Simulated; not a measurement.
# Cl: one candidate of a structure search, part 3 of 4

Where does this trial cell of Cl go when cell and atoms are let free, and does the end survive a random kick?

DFT PBE, scalar-relativistic, plane waves, PAW. Earlier steps stand in the parts before.

## Step 6: Random kick, then relaxation

Atoms are moved at random (σ = 0.15 Å a coordinate) and the cell is strained at random (σ = 1.5 % a component).

Contents of input.yaml:

```yaml
crystal:
  lattice:
    - [2.3469483271, -0.010643518, 0.0021221254]
    - [-0.0311382849, 6.6685886871, 0.1042463064]
    - [0.0108377583, 0.1819782983, 12.1251302313]
  atoms:
    - { symbol: Cl, position: [0.0514112924, 0.0010001563, -0.0082726242] }
    - { symbol: Cl, position: [0.0510424271, -0.017788544, 0.4818534701] }
    - { symbol: Cl, position: [-0.133516121, 0.5179712908, 0.0110086773] }
    - { symbol: Cl, position: [0.0310624015, 0.4988170969, 0.5154104768] }
basis:
  ecutwfc: 420
kpoints:
  mp_grid: { grid: [10, 4, 2] }
hamiltonian:
  xc: pbe
scf:
  occupations: { method: gaussian, width: 0.2 }
  lower_state_search: "off"
output:
  forces: true
  stress: true
  eigenvalues: true
relax:
  adjacent_minimum: "off"
  f_tol: 0.025
  max_steps: 60
  cell: { stress_tol: 0.25 }
```

On the command line:

```sh
dft run input.yaml --threads 1 --pin off --max-ram 2560MiB --backend cpu --events-out ev --progress --plain --runs-dir out
```

What it wrote:

```text
Warning: RAYON_NUM_THREADS=1 ignored (pool sized by the plan → 1); use --threads N
Engine: dft, x86_64-unknown-linux-gnu
Pseudopotentials: kind: paw
Pseudopotential: Cl, paw, valence charge 7, recommended cutoff 420 eV (normal), Cl.paw
Functional definition: PBE
  parameter kappa = 0.804
  parameter beta = 0.06672455060314922
  exchange = pbe_x(kappa = kappa, mu = beta*pi^2/3)
  correlation = pbe_c(beta = beta)
Crystal: 4 atoms, lattice volume = 189.720 Å³
Basis set: ecut = 420 eV, 3673 PW (Γ), exchange–correlation on 32×90×180 points (8 copies of the dense FFT grid, shifted against one another)
Bands: 18, of which v1, the nominal top of the filled ones, is band 14 counted from 1 (13 counted from 0)
Symmetry: 1 space group operations
Space group: P1 (ITA 1), of the structure as read, at distance tolerance 5.7e-5 Å
k-points: 44 of 80 (time reversal used)
Non-local potential: Cl, projectors of the file, l = 0: 2, l = 1: 2, l = 2: 2
PAW form: soft (Blöchl's): semilocal exchange-correlation on the pseudo side does not see the compensation charge
PAW one-centre angular grid: Cl, 110 points (default); XC on 64 Gauss nodes
Initial density: superposition of atomic densities (neutral atoms: chi_scale 0, normalization atom), corrected by the library's trained network
Initial wavefunctions: pseudopotential atomic-orbital guess
Functional: x = pbe(κ = 0.804, μ = 0.2195149727645171), c = pbe(β = 0.06672455060314922)
SCF iter   1: F=—  HF=-4316.912956 eV  |F-HF|=—  |Δ(HF+E_count)|=         —  Δρ=7.72e-3  dr2=6.98e-2  ethr=1.77e-3  ⟨swp⟩=6.6  Hψ=4316  notcnv=0
preconditioner: auto → LDOS  [metal: Δε(μ)=0.001 eV  Ē_g=10.589 eV  σ=0.200 eV  W_gap=0.00  n_scr=26 (ndim 8)  ℏωp=14.3 eV  f_vac=0.428  D(μ)=6.74/eV (n_scr^D=40)  β→1.0]
SCF iter   2: F=—  HF=-4316.903321 eV  |F-HF|=—  |Δ(HF+E_count)|=   9.64e-3  Δρ=5.21e-3  dr2=3.31e-2  ethr=2.49e-4  ⟨swp⟩=2.8  Hψ=1758  notcnv=0  defer=6
SCF iter   3: F=—  HF=-4316.894655 eV  |F-HF|=—  |Δ(HF+E_count)|=   8.67e-3  Δρ=3.01e-4  dr2=1.10e-4  ethr=1.18e-4  ⟨swp⟩=2.2  Hψ=1265  notcnv=0  defer=6
SCF iter   4: F=—  HF=-4316.894710 eV  |F-HF|=—  |Δ(HF+E_count)|=   5.44e-5  Δρ=6.78e-5  dr2=5.30e-6  ethr=3.93e-7  ⟨swp⟩=2.4  Hψ=1327  notcnv=0  defer=6
SCF iter   5: F=—  HF=-4316.894728 eV  |F-HF|=—  |Δ(HF+E_count)|=   1.79e-5  Δρ=1.50e-5  dr2=4.97e-7  ethr=1.89e-8  ⟨swp⟩=2.0  Hψ=1380  notcnv=0  defer=6
SCF iter   6: F=-4316.894728 eV  HF=-4316.894728 eV  |F-HF|=1.65e-8  |Δ(HF+E_count)|=   2.84e-7  Δρ=3.97e-6  dr2=2.94e-8  ethr=3.57e-10  ⟨swp⟩=7.4  Hψ=3885  notcnv=0
SCF 1 converged in 6 iterations: F = -4316.894728 eV  dr2 = 2.94e-8
relax step   1: F+E_penalty+E_count = -4316.89472783 eV  Δ(F+E_penalty+E_count) = +0.000e0 eV  max|allowed force component| = 9.325e-2 eV/Å  Δτ_max = 0.0000 Å  P = -0.122 GPa  Ω = 189.720 Å³  (6 SCF iters, dr2 threshold 1.00e-7 eV, accepted)
Crystal: 4 atoms, lattice volume = 190.569 Å³
Basis set: ecut = 420 eV, 3697 PW (Γ), exchange–correlation on 32×90×180 points (8 copies of the dense FFT grid, shifted against one another)
Initial density: handed on by an earlier stage of this run
Initial wavefunctions: those handed on with the density
iter 1 solved again at ethr=5.77e-4 eV; its pass at ethr=3.10e-3 eV (dr2=1.61e-1 eV) is discarded
SCF iter   1: F=—  HF=-4316.963222 eV  |F-HF|=—  |Δ(HF+E_count)|=         —  Δρ=1.47e-2  dr2=1.61e-1  ethr=5.77e-4  ⟨swp⟩=1.0  Hψ=4810  notcnv=0
preconditioner: auto → LDOS  [metal: Δε(μ)=0.009 eV  Ē_g=10.744 eV  σ=0.200 eV  W_gap=0.03  n_scr=26 (ndim 8)  ℏωp=14.2 eV  f_vac=0.427  D(μ)=6.94/eV (n_scr^D=40)  β→1.0]
SCF iter   2: F=—  HF=-4316.943941 eV  |F-HF|=—  |Δ(HF+E_count)|=   1.93e-2  Δρ=6.48e-3  dr2=7.83e-2  ethr=5.75e-4  ⟨swp⟩=2.0  Hψ=1455  notcnv=0
SCF iter   3: F=—  HF=-4316.922642 eV  |F-HF|=—  |Δ(HF+E_count)|=   2.13e-2  Δρ=7.76e-4  dr2=8.66e-4  ethr=2.80e-4  ⟨swp⟩=2.0  Hψ=1204  notcnv=0
SCF iter   4: F=—  HF=-4316.922642 eV  |F-HF|=—  |Δ(HF+E_count)|=   1.75e-7  Δρ=1.71e-4  dr2=1.04e-4  ethr=3.09e-6  ⟨swp⟩=2.0  Hψ=1378  notcnv=0
SCF iter   5: F=—  HF=-4316.922625 eV  |F-HF|=—  |Δ(HF+E_count)|=   1.71e-5  Δρ=4.14e-5  dr2=7.57e-6  ethr=3.71e-7  ⟨swp⟩=2.0  Hψ=1198  notcnv=0
SCF iter   6: F=-4316.922626 eV  HF=-4316.922626 eV  |F-HF|=1.70e-7  |Δ(HF+E_count)|=   6.83e-7  Δρ=7.38e-6  dr2=2.20e-7  ethr=1.43e-9  ⟨swp⟩=4.8  Hψ=3992  notcnv=0
SCF 2 converged in 6 iterations: F = -4316.922626 eV  dr2 = 2.20e-7
relax step   2: F+E_penalty+E_count = -4316.92262572 eV  Δ(F+E_penalty+E_count) = -2.790e-2 eV  max|allowed force component| = 1.633e-2 eV/Å  Δτ_max = 0.1948 Å  P = -0.117 GPa  Ω = 190.569 Å³  energy of the carried Pulay correction = -4.471e-6 eV  (6 SCF iters, dr2 threshold 4.00e-7 eV, accepted)
Crystal: 4 atoms, lattice volume = 192.135 Å³
Basis set: ecut = 420 eV, 3725 PW (Γ), exchange–correlation on 32×90×180 points (8 copies of the dense FFT grid, shifted against one another)
iter 1 solved again at ethr=2.73e-5 eV; its pass at ethr=3.10e-3 eV (dr2=7.64e-3 eV) is discarded
SCF iter   1: F=—  HF=-4316.930567 eV  |F-HF|=—  |Δ(HF+E_count)|=         —  Δρ=2.92e-3  dr2=7.74e-3  ethr=2.73e-5  ⟨swp⟩=1.4  Hψ=4866  notcnv=0
preconditioner: auto → LDOS  [metal: Δε(μ)=0.030 eV  Ē_g=10.714 eV  σ=0.200 eV  W_gap=0.08  n_scr=26 (ndim 8)  ℏωp=14.2 eV  f_vac=0.428  D(μ)=7.29/eV (n_scr^D=42)  β→1.0]
SCF iter   2: F=—  HF=-4316.929524 eV  |F-HF|=—  |Δ(HF+E_count)|=   1.04e-3  Δρ=1.76e-3  dr2=3.79e-3  ethr=2.73e-5  ⟨swp⟩=2.0  Hψ=1412  notcnv=0
SCF iter   3: F=—  HF=-4316.928352 eV  |F-HF|=—  |Δ(HF+E_count)|=   1.17e-3  Δρ=1.51e-4  dr2=2.07e-5  ethr=1.35e-5  ⟨swp⟩=2.9  Hψ=1423  notcnv=0
SCF iter   4: F=—  HF=-4316.928346 eV  |F-HF|=—  |Δ(HF+E_count)|=   5.53e-6  Δρ=3.36e-5  dr2=1.63e-6  ethr=7.39e-8  ⟨swp⟩=2.4  Hψ=1400  notcnv=0
SCF iter   5: F=-4316.928346 eV  HF=-4316.928346 eV  |F-HF|=4.32e-8  |Δ(HF+E_count)|=   2.21e-7  Δρ=5.88e-6  dr2=5.84e-8  ethr=1.43e-9  ⟨swp⟩=6.8  Hψ=3789  notcnv=0
SCF 3 converged in 5 iterations: F = -4316.928346 eV  dr2 = 5.84e-8
relax step   3: F+E_penalty+E_count = -4316.92834622 eV  Δ(F+E_penalty+E_count) = -5.720e-3 eV  max|allowed force component| = 4.014e-3 eV/Å  Δτ_max = 0.0253 Å  P = +0.033 GPa  Ω = 192.135 Å³  energy of the carried Pulay correction = -1.267e-5 eV  (5 SCF iters, dr2 threshold 4.00e-7 eV, accepted)
Crystal: 4 atoms, lattice volume = 195.962 Å³
Basis set: ecut = 420 eV, 3819 PW (Γ), exchange–correlation on 32×90×180 points (8 copies of the dense FFT grid, shifted against one another)
iter 1 solved again at ethr=4.01e-5 eV; its pass at ethr=3.10e-3 eV (dr2=1.12e-2 eV) is discarded
SCF iter   1: F=—  HF=-4316.935084 eV  |F-HF|=—  |Δ(HF+E_count)|=         —  Δρ=3.37e-3  dr2=1.13e-2  ethr=4.01e-5  ⟨swp⟩=2.1  Hψ=5248  notcnv=0
preconditioner: auto → LDOS  [metal: Δε(μ)=0.002 eV  Ē_g=10.737 eV  σ=0.200 eV  W_gap=0.00  n_scr=26 (ndim 8)  ℏωp=14.0 eV  f_vac=0.429  D(μ)=7.40/eV (n_scr^D=40)  β→1.0]
SCF iter   2: F=—  HF=-4316.933830 eV  |F-HF|=—  |Δ(HF+E_count)|=   1.25e-3  Δρ=2.06e-3  dr2=5.65e-3  ethr=4.01e-5  ⟨swp⟩=2.0  Hψ=1432  notcnv=0
SCF iter   3: F=—  HF=-4316.932204 eV  |F-HF|=—  |Δ(HF+E_count)|=   1.63e-3  Δρ=2.01e-4  dr2=4.34e-5  ethr=2.02e-5  ⟨swp⟩=2.6  Hψ=1473  notcnv=0
SCF iter   4: F=—  HF=-4316.932195 eV  |F-HF|=—  |Δ(HF+E_count)|=   8.38e-6  Δρ=3.76e-5  dr2=2.09e-6  ethr=1.55e-7  ⟨swp⟩=2.1  Hψ=1340  notcnv=0
SCF iter   5: F=—  HF=-4316.932196 eV  |F-HF|=—  |Δ(HF+E_count)|=   6.23e-7  Δρ=9.04e-6  dr2=1.02e-7  ethr=7.47e-9  ⟨swp⟩=2.1  Hψ=1230  notcnv=0
SCF iter   6: F=—  HF=-4316.932196 eV  |F-HF|=—  |Δ(HF+E_count)|=   2.11e-7  Δρ=3.09e-6  dr2=1.65e-8  ethr=3.64e-10  ⟨swp⟩=2.0  Hψ=1424  notcnv=0
SCF iter   7: F=-4316.932196 eV  HF=-4316.932196 eV  |F-HF|=1.82e-10  |Δ(HF+E_count)|=   2.69e-9  Δρ=4.46e-7  dr2=2.68e-10  ethr=3.57e-12  ⟨swp⟩=3.6  Hψ=3551  notcnv=0
SCF 4 converged in 7 iterations: F = -4316.932196 eV  dr2 = 2.68e-10
relax step   4: F+E_penalty+E_count = -4316.93219600 eV  Δ(F+E_penalty+E_count) = -3.850e-3 eV  max|allowed force component| = 1.414e-2 eV/Å  Δτ_max = 0.0368 Å  P = +0.129 GPa  Ω = 195.962 Å³  energy of the carried Pulay correction = -3.242e-5 eV  (7 SCF iters, accepted)
Crystal: 4 atoms, lattice volume = 201.207 Å³
Basis set: ecut = 420 eV, 3913 PW (Γ), exchange–correlation on 32×90×180 points (8 copies of the dense FFT grid, shifted against one another)
iter 1 solved again at ethr=2.33e-5 eV; its pass at ethr=3.10e-3 eV (dr2=6.54e-3 eV) is discarded
SCF iter   1: F=—  HF=-4316.937995 eV  |F-HF|=—  |Δ(HF+E_count)|=         —  Δρ=2.82e-3  dr2=6.65e-3  ethr=2.33e-5  ⟨swp⟩=2.3  Hψ=5315  notcnv=0
preconditioner: auto → LDOS  [metal: Δε(μ)=0.005 eV  Ē_g=10.623 eV  σ=0.200 eV  W_gap=0.01  n_scr=26 (ndim 8)  ℏωp=13.9 eV  f_vac=0.432  D(μ)=7.70/eV (n_scr^D=44)  β→1.0]
SCF iter   2: F=—  HF=-4316.937094 eV  |F-HF|=—  |Δ(HF+E_count)|=   9.01e-4  Δρ=1.14e-3  dr2=2.39e-3  ethr=2.33e-5  ⟨swp⟩=2.3  Hψ=1392  notcnv=0
SCF iter   3: F=—  HF=-4316.936350 eV  |F-HF|=—  |Δ(HF+E_count)|=   7.43e-4  Δρ=1.81e-4  dr2=5.34e-5  ethr=8.54e-6  ⟨swp⟩=2.0  Hψ=1246  notcnv=0
SCF iter   4: F=—  HF=-4316.936330 eV  |F-HF|=—  |Δ(HF+E_count)|=   2.00e-5  Δρ=3.28e-5  dr2=1.51e-6  ethr=1.91e-7  ⟨swp⟩=2.0  Hψ=1437  notcnv=0
SCF iter   5: F=-4316.936331 eV  HF=-4316.936331 eV  |F-HF|=1.74e-7  |Δ(HF+E_count)|=   5.12e-7  Δρ=8.42e-6  dr2=9.57e-8  ethr=6.58e-10  ⟨swp⟩=7.4  Hψ=4102  notcnv=0
SCF 5 converged in 5 iterations: F = -4316.936331 eV  dr2 = 9.57e-8
relax step   5: F+E_penalty+E_count = -4316.93633110 eV  Δ(F+E_penalty+E_count) = -4.135e-3 eV  max|allowed force component| = 2.358e-3 eV/Å  Δτ_max = 0.0386 Å  P = -0.060 GPa  Ω = 201.207 Å³  energy of the carried Pulay correction = -5.885e-5 eV  (5 SCF iters, dr2 threshold 1.84e-7 eV, accepted)
Crystal: 4 atoms, lattice volume = 206.318 Å³
Basis set: ecut = 420 eV, 4009 PW (Γ), exchange–correlation on 32×90×180 points (8 copies of the dense FFT grid, shifted against one another)
iter 1 solved again at ethr=5.37e-5 eV; its pass at ethr=3.10e-3 eV (dr2=1.50e-2 eV) is discarded
SCF iter   1: F=—  HF=-4316.940600 eV  |F-HF|=—  |Δ(HF+E_count)|=         —  Δρ=4.09e-3  dr2=1.46e-2  ethr=5.37e-5  ⟨swp⟩=1.9  Hψ=5419  notcnv=0
preconditioner: auto → LDOS  [metal: Δε(μ)=0.092 eV  Ē_g=10.685 eV  σ=0.200 eV  W_gap=0.26  n_scr=28 (ndim 8)  ℏωp=13.7 eV  f_vac=0.435  D(μ)=7.12/eV (n_scr^D=42)  β→1.0]
SCF iter   2: F=—  HF=-4316.938668 eV  |F-HF|=—  |Δ(HF+E_count)|=   1.93e-3  Δρ=1.88e-3  dr2=5.94e-3  ethr=5.22e-5  ⟨swp⟩=2.1  Hψ=1436  notcnv=0
SCF iter   3: F=—  HF=-4316.936751 eV  |F-HF|=—  |Δ(HF+E_count)|=   1.92e-3  Δρ=2.76e-4  dr2=9.29e-5  ethr=2.12e-5  ⟨swp⟩=2.0  Hψ=1284  notcnv=0
SCF iter   4: F=—  HF=-4316.936723 eV  |F-HF|=—  |Δ(HF+E_count)|=   2.79e-5  Δρ=4.55e-5  dr2=3.12e-6  ethr=3.32e-7  ⟨swp⟩=2.0  Hψ=1427  notcnv=0
SCF iter   5: F=—  HF=-4316.936726 eV  |F-HF|=—  |Δ(HF+E_count)|=   3.05e-6  Δρ=1.23e-5  dr2=2.42e-7  ethr=1.12e-8  ⟨swp⟩=2.2  Hψ=1291  notcnv=0
SCF iter   6: F=—  HF=-4316.936726 eV  |F-HF|=—  |Δ(HF+E_count)|=   2.76e-7  Δρ=3.26e-6  dr2=1.87e-8  ethr=8.64e-10  ⟨swp⟩=2.1  Hψ=1336  notcnv=0
SCF iter   7: F=-4316.936726 eV  HF=-4316.936726 eV  |F-HF|=3.09e-11  |Δ(HF+E_count)|=   4.12e-9  Δρ=6.56e-7  dr2=7.05e-10  ethr=3.57e-12  ⟨swp⟩=3.6  Hψ=3638  notcnv=0
SCF 6 converged in 7 iterations: F = -4316.936726 eV  dr2 = 7.05e-10
relax step   6: F+E_penalty+E_count = -4316.93672648 eV  Δ(F+E_penalty+E_count) = -3.954e-4 eV  max|allowed force component| = 1.605e-3 eV/Å  Δτ_max = 0.0535 Å  P = +0.104 GPa  Ω = 206.318 Å³  energy of the carried Pulay correction = -8.394e-5 eV  (7 SCF iters, accepted)
Crystal: 4 atoms, lattice volume = 204.344 Å³
Basis set: ecut = 420 eV, 3975 PW (Γ), exchange–correlation on 32×90×180 points (8 copies of the dense FFT grid, shifted against one another)
iter 1 solved again at ethr=9.11e-6 eV; its pass at ethr=3.10e-3 eV (dr2=2.55e-3 eV) is discarded
SCF iter   1: F=—  HF=-4316.938699 eV  |F-HF|=—  |Δ(HF+E_count)|=         —  Δρ=1.71e-3  dr2=2.56e-3  ethr=9.11e-6  ⟨swp⟩=2.0  Hψ=5173  notcnv=0
preconditioner: auto → LDOS  [metal: Δε(μ)=0.053 eV  Ē_g=10.613 eV  σ=0.200 eV  W_gap=0.15  n_scr=28 (ndim 8)  ℏωp=13.7 eV  f_vac=0.433  D(μ)=7.60/eV (n_scr^D=46)  β→1.0]
SCF iter   2: F=—  HF=-4316.938325 eV  |F-HF|=—  |Δ(HF+E_count)|=   3.74e-4  Δρ=8.05e-4  dr2=9.76e-4  ethr=9.11e-6  ⟨swp⟩=2.0  Hψ=1428  notcnv=0
SCF iter   3: F=—  HF=-4316.938007 eV  |F-HF|=—  |Δ(HF+E_count)|=   3.17e-4  Δρ=1.14e-4  dr2=1.48e-5  ethr=3.48e-6  ⟨swp⟩=2.1  Hψ=1302  notcnv=0
SCF iter   4: F=—  HF=-4316.937992 eV  |F-HF|=—  |Δ(HF+E_count)|=   1.56e-5  Δρ=2.38e-5  dr2=9.84e-7  ethr=5.29e-8  ⟨swp⟩=2.0  Hψ=1412  notcnv=0
SCF iter   5: F=-4316.937992 eV  HF=-4316.937992 eV  |F-HF|=5.75e-8  |Δ(HF+E_count)|=   3.79e-8  Δρ=6.22e-6  dr2=6.17e-8  ethr=1.19e-9  ⟨swp⟩=6.1  Hψ=3805  notcnv=0
SCF 7 converged in 5 iterations: F = -4316.937992 eV  dr2 = 6.17e-8
relax step   7: F+E_penalty+E_count = -4316.93799180 eV  Δ(F+E_penalty+E_count) = -1.265e-3 eV  max|allowed force component| = 1.886e-3 eV/Å  Δτ_max = 0.0175 Å  P = -0.021 GPa  Ω = 204.344 Å³  energy of the carried Pulay correction = -7.433e-5 eV  (5 SCF iters, dr2 threshold 3.34e-7 eV, accepted)
Basis set: ecut = 420 eV, 3975 PW (Γ), exchange–correlation on 32×108×160 points (8 copies of the dense FFT grid, shifted against one another)
Initial wavefunctions: pseudopotential atomic-orbital guess (no wavefunctions were taken with the density)
iter 1 solved again at ethr=7.57e-8 eV; its pass at ethr=3.10e-3 eV (dr2=2.12e-5 eV) is discarded
SCF iter   1: F=—  HF=-4316.939344 eV  |F-HF|=—  |Δ(HF+E_count)|=         —  Δρ=1.32e-4  dr2=3.98e-6  ethr=7.57e-8  ⟨swp⟩=3.6  Hψ=6833  notcnv=0
preconditioner: auto → LDOS  [metal: Δε(μ)=0.057 eV  Ē_g=10.614 eV  σ=0.200 eV  W_gap=0.16  n_scr=28 (ndim 8)  ℏωp=13.7 eV  f_vac=0.433  D(μ)=7.54/eV (n_scr^D=44)  β→1.0]
SCF iter   2: F=—  HF=-4316.939597 eV  |F-HF|=—  |Δ(HF+E_count)|=   2.53e-4  Δρ=1.32e-5  dr2=1.86e-7  ethr=1.42e-8  ⟨swp⟩=2.0  Hψ=1414  notcnv=0
SCF iter   3: F=—  HF=-4316.939596 eV  |F-HF|=—  |Δ(HF+E_count)|=   1.34e-6  Δρ=5.72e-6  dr2=3.99e-8  ethr=6.65e-10  ⟨swp⟩=2.7  Hψ=1353  notcnv=0
SCF iter   4: F=—  HF=-4316.939596 eV  |F-HF|=—  |Δ(HF+E_count)|=   6.66e-9  Δρ=1.35e-6  dr2=2.22e-9  ethr=1.43e-10  ⟨swp⟩=1.7  Hψ=1077  notcnv=0
SCF iter   5: F=-4316.939596 eV  HF=-4316.939596 eV  |F-HF|=2.27e-11  |Δ(HF+E_count)|=  1.90e-10  Δρ=2.40e-7  dr2=7.73e-11  ethr=3.57e-12  ⟨swp⟩=6.0  Hψ=3491  notcnv=0
SCF 8 converged in 5 iterations: F = -4316.939596 eV  dr2 = 7.73e-11
relax step   8: F+E_penalty+E_count = -4316.93959575 eV  Δ(F+E_penalty+E_count) = -1.604e-3 eV  max|allowed force component| = 1.882e-3 eV/Å  Δτ_max = 0.0000 Å  P = -0.007 GPa  Ω = 204.344 Å³  stress off target by 3.87e-2 GPa  SCF on the basis re-selected at this cell (its energy is not comparable with the rows above)  (5 SCF iters)
basis re-selected at this cell: Δ(F+E_penalty+E_count) = -1.604e-3 eV, ΔP = +0.014 GPa vs the last step (what re-selecting the basis moved, of the pressure what is left beyond the Pulay correction that the steps carried, after the strain that the cell walked since its last selection, with what the two solves' SCF thresholds leave and, on support functions, any second-order correction that the steps lacked; it is no measure of the basis error at this ecutwfc). The dense FFT grid was sized anew with the basis: this SCF ran on 16×54×80 points, the steps before it on 16×45×90, so part of this shift can come from that change (see relax.cell in the input reference). This SCF's stress stands 3.87e-2 GPa from its target on what of the cell is left free (relax.cell.stress_tol is 2.50e-1 GPa) and its largest allowed force component is 1.88e-3 eV/Å (relax.f_tol is 2.50e-2 eV/Å): within both
SCF converged after 5 iterations
Free energy (F): -4316.939596 eV
Harris-Foulkes:  -4316.939596 eV  (|F-HF|=2.27e-11)
Internal energy: -4316.788888 eV  (E = F + TS)
E sigma→0 (E₀):  -4316.864242 eV
Entropy (-TS):   -0.150708 eV (-37.677 meV/atom)
Fermi energy:    -2.895191 eV
--- Per-component energies (eV) ---
  E_band       = -240.414189
  E_kinetic    = 635.830547
  E_local      = -1912.603462  (includes V_loc(G=0)·N_el)
  E_nonlocal   = 114.649913
  E_hartree    = 694.200416
  E_xc         = -423.506731
  E_vxc        = -481.308319  (∫ρ·V_xc dr)
  E_paw        = -2635.152813  (= ΣΔE_a)
  E_vpaw       = 14.615962  (= ΣTr[D̂ρ^β])
  E_aug_tail   = 0.000374  (compensation charges beyond the density's cutoff)
  E_ewald      = -790.207131
  E_smearing   = -0.150708  (= −TS)
  E_closure    = -0.000000  (closes the sum)
  Σ components = -4316.939596   (vs F -4316.939596, Δ=0.00e0)
--- Forces (eV/Å), atoms counted from 1 ---
  atom   1  Cl     0.00004379    -0.00045382    -0.00025405
  atom   2  Cl     0.00001734     0.00000426    -0.00188186
  atom   3  Cl    -0.00001461     0.00042369     0.00062612
  atom   4  Cl    -0.00004648     0.00002615     0.00150928
  max |Σ_I F_I| component: 5.08e-7 eV/Å
--- Stress (GPa, compression-positive) ---
       -0.038126      -0.006814      -0.000225
       -0.006814       0.035879       0.000736
       -0.000225       0.000736      -0.019032
  P = ⅓ Tr σ = -0.0071 GPa (-0.071 kbar)
--- Band table (eV; the first three rows and the last of 44) ---
  k-point 0: bands = ["-18.8758", "-18.8686", "-18.7663", "-18.7644", "-6.3795", "-6.3362", "-5.9179", "-5.8671", "-5.7434", "-5.7108", "-5.2917", "-5.2529", "1.6867", "1.6897", "1.7169", "1.7171", "2.5873", "4.0832"]
  k-point 1: bands = ["-18.8757", "-18.8686", "-18.7662", "-18.7645", "-6.3793", "-6.3364", "-5.9020", "-5.8837", "-5.7350", "-5.7190", "-5.2917", "-5.2529", "1.6867", "1.6897", "1.7169", "1.7171", "3.0134", "3.0220"]
  k-point 2: bands = ["-18.8598", "-18.8539", "-18.7816", "-18.7810", "-6.2384", "-6.2124", "-5.8847", "-5.8364", "-5.7827", "-5.7444", "-5.4474", "-5.4363", "1.6911", "1.6937", "1.7125", "1.7131", "2.8360", "4.2268"]
  k-point 43: bands = ["-14.9187", "-14.9169", "-14.9145", "-14.9143", "-9.4673", "-9.4656", "-9.4652", "-9.4650", "-3.0642", "-3.0636", "-3.0511", "-3.0437", "-2.9643", "-2.9633", "-2.9372", "-2.9370", "6.2912", "6.2915"]
--- Relaxed structure (7 steps of the walk, 7 accepted, 1 SCFs on fresh bases) ---
  F+E_penalty+E_count = -4316.93959575 eV   max|allowed force component| = 1.882e-3 eV/Å   (the final SCF, on the basis selected at the relaxed cell)
  cell:  # Å, volume = 204.3445 Å³
    - [2.303374257618793, 0.00635269620983445, 0.006770903018166028]
    - [0.021693409362926783, 7.497573612997666, 0.11002400513688408]
    - [0.036404698386408064, 0.21983139860514694, 11.835954969777395]
  atoms:
    - { symbol: Cl, position: [-0.04030557832700608, 0.01056619879110085, -0.01158559680332448] }
    - { symbol: Cl, position: [0.04140141915086212, -0.007955518159540417, 0.4723407032195886] }
    - { symbol: Cl, position: [-0.041172960095645736, 0.5081275047524313, 0.01593074738102177] }
    - { symbol: Cl, position: [0.04007711927178971, 0.4892618146160083, 0.5233141462027142] }
```

Run time: 2.9 min. Hardware: 1 thread of Intel Xeon at 2.50GHz (Skylake/Cascade Lake), shared host; peak memory 0.46 GiB.

Step by step:

```
step  E - E(step 1) (eV/cell)  largest force component (eV/Å)  pressure (GPa)  volume (Å³)
   1                   0.0000                          0.0932           -0.12       189.72
   2                  -0.0279                          0.0163           -0.12       190.57
   3                  -0.0336                          0.0040            0.03       192.13
   4                  -0.0375                          0.0141            0.13       195.96
   5                  -0.0416                          0.0024           -0.06       201.21
   6                  -0.0420                          0.0016            0.10       206.32
   7                  -0.0433                          0.0019           -0.02       204.34
   8                  -0.0449                          0.0019           -0.01       204.34
```

Step 1 is the start. Step 8 repeats the geometry before it on a plane-wave basis chosen anew for that cell, so its energy need not be comparable with the rows above.

|  | before | after | change |
| --- | --- | --- | --- |
| a (Å) | 2.347 | 2.303 | -1.9 % |
| b (Å) | 6.669 | 7.498 | +12.4 % |
| c (Å) | 12.127 | 11.838 | -2.4 % |
| α (°) | 88.24 | 88.09 | -0.2 % |
| β (°) | 89.90 | 89.65 | -0.3 % |
| γ (°) | 90.53 | 89.67 | -0.9 % |
| volume (Å³/atom) | 47.43 | 51.09 | +7.7 % |
| shortest distance (Å) | 2.347 | 2.303 | -1.9 % |
| space group (0.01 Å) | P1 | P1 | same |

Change from the reference: -2.1 meV/atom, +9.4 % in volume. At a tolerance of 0.1 Å, which suits this loose relaxation, its space group is P1. The end is relaxed again on a finer mesh, to see whether the gain is real. In a metal a coarse mesh leaves noise of tens of meV/atom between unlike cells.

[end of part 3 of 4]
